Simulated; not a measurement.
This session for a rigid torsion scan of CH8AsGaO, SMILES C[O][GaH2-][AsH3+] with the DFT code, driven from Python holds a mistake.

The cells in order, each with its output:

**Cell 1**
```python
import dft as az
from ase import Atoms
```

**Cell 2**
```python
params = {
    "basis_set": "def2-SVP",
    "functional": "r2scan",
    "dispersion": "d4",
    "force_tol": 0.02,
}
```

**Cell 3**
```python
atoms = Atoms(["C", "O", "Ga", "As", "H", "H", "H", "H", "H", "H", "H", "H"], positions=[
    (-2.1815, 0.8148, 0.2435),
    (-0.8046, 0.9121, 0.492),
    (0.0537, -0.5048, -0.3248),
    (2.4618, -0.3485, 0.1007),
    (-2.396, 0.8767, -0.8464),
    (-2.6916, 1.6678, 0.7361),
    (-2.5996, -0.1225, 0.6729),
    (-0.2116, -0.4555, -1.9127),
    (-0.5044, -1.8926, 0.2726),
    (2.9253, -1.6338, 0.8612),
    (3.2105, -0.2337, -1.2673),
    (-1.8815, 0.8148, 0.2435),
])
```

**Cell 4**
```python
# relax first, so that the scan starts from a minimum
first = (
    az.Crystal.molecule_from_ase(atoms).calculation()
    .basis(gaussian=params["basis_set"])
    .functional(params["functional"], dispersion=params["dispersion"])
    .relax(force_tolerance=params["force_tol"], max_steps=30)
)
atoms.positions = first.run(threads=1, pin="off").report["positions_ang"]
```
Output:
```text
Traceback (most recent call last):
  File "<cell 4>", line 8, in <module>
    atoms.positions = first.run(threads=1, pin="off").report["positions_ang"]
                      ~~~~~~~~~^^^^^^^^^^^^^^^^^^^^^^
  ...
dft.NonConvergedError: geometry relaxation did not converge after 30 steps: max|allowed force component| = 1.46e-1 eV/Å (threshold 2.0e-2). Raise `relax.max_steps` over both its present limit and 30, loosen `relax.f_tol`, or start from a geometry closer to equilibrium. Where this run's directory can be resumed (`checkpoint.write`), a resume goes on for up to `relax.max_steps` more
```

What is wrong, and how is it mended?

The fault: two atoms almost overlap. Mended:

```diff
--- before
+++ after
@@
     (3.2105, -0.2337, -1.2673),
-    (-1.8815, 0.8148, 0.2435),
+    (2.738, 0.9201, 0.9721),
 ])
@@
     .functional(params["functional"], dispersion=params["dispersion"])
-    .relax(force_tolerance=params["force_tol"], max_steps=30)
+    .relax(force_tolerance=params["force_tol"], max_steps=80)
 )
```

Notebook, run cell by cell (the value of a cell's last expression is shown):

(earlier cells as before)

```python
atoms = Atoms(["C", "O", "Ga", "As", "H", "H", "H", "H", "H", "H", "H", "H"], positions=[
    (-2.1815, 0.8148, 0.2435),
    (-0.8046, 0.9121, 0.492),
    (0.0537, -0.5048, -0.3248),
    (2.4618, -0.3485, 0.1007),
    (-2.396, 0.8767, -0.8464),
    (-2.6916, 1.6678, 0.7361),
    (-2.5996, -0.1225, 0.6729),
    (-0.2116, -0.4555, -1.9127),
    (-0.5044, -1.8926, 0.2726),
    (2.9253, -1.6338, 0.8612),
    (3.2105, -0.2337, -1.2673),
    (2.738, 0.9201, 0.9721),
])
```

```python
# relax first, so that the scan starts from a minimum
first = (
    az.Crystal.molecule_from_ase(atoms).calculation()
    .basis(gaussian=params["basis_set"])
    .functional(params["functional"], dispersion=params["dispersion"])
    .relax(force_tolerance=params["force_tol"], max_steps=80)
)
atoms.positions = first.run(threads=1, pin="off").report["positions_ang"]
```

```python
start = atoms.get_dihedral(1, 2, 3, 9)
energies = {}
for turn in range(0, 121, 20):
    turned = atoms.copy()
    turned.set_dihedral(1, 2, 3, 9, start + turn, indices=[3, 9, 10, 11])
    calc = (
        az.Crystal.molecule_from_ase(turned).calculation()
        .basis(gaussian=params["basis_set"])
        .functional(params["functional"], dispersion=params["dispersion"])
    )
    energies[round((start + turn) % 360)] = calc.run(threads=1, pin="off").report["free_energy_ev"]
floor = min(energies.values())
print("dihedral O1-Ga2-As3-H9 (deg)   E - E(min) (kJ/mol)")
for angle, e in sorted(energies.items()):
    print(f"{angle:8d} {96.485332 * (e - floor):14.3f}  " + "#" * int(30 * (e - floor) / max(max(energies.values()) - floor, 1e-9)))
```

    dihedral O1-Ga2-As3-H9 (deg)   E - E(min) (kJ/mol)
         116          1.192  #######
         136          0.734  ####
         156          0.000
         176          0.139
         196          1.595  #########
         216          3.644  #####################
         236          4.985  ##############################

The scan is rigid and the energies are electronic, in a modest basis. With rigid groups the curve can differ much from the relaxed path, the start wasn't checked as a minimum of this torsion, and equivalent turns needn't return to the same energy. It ran for 3.7 min on 1 thread of Arm Neoverse V1, with other jobs on the host, peak memory 0.29 GiB.
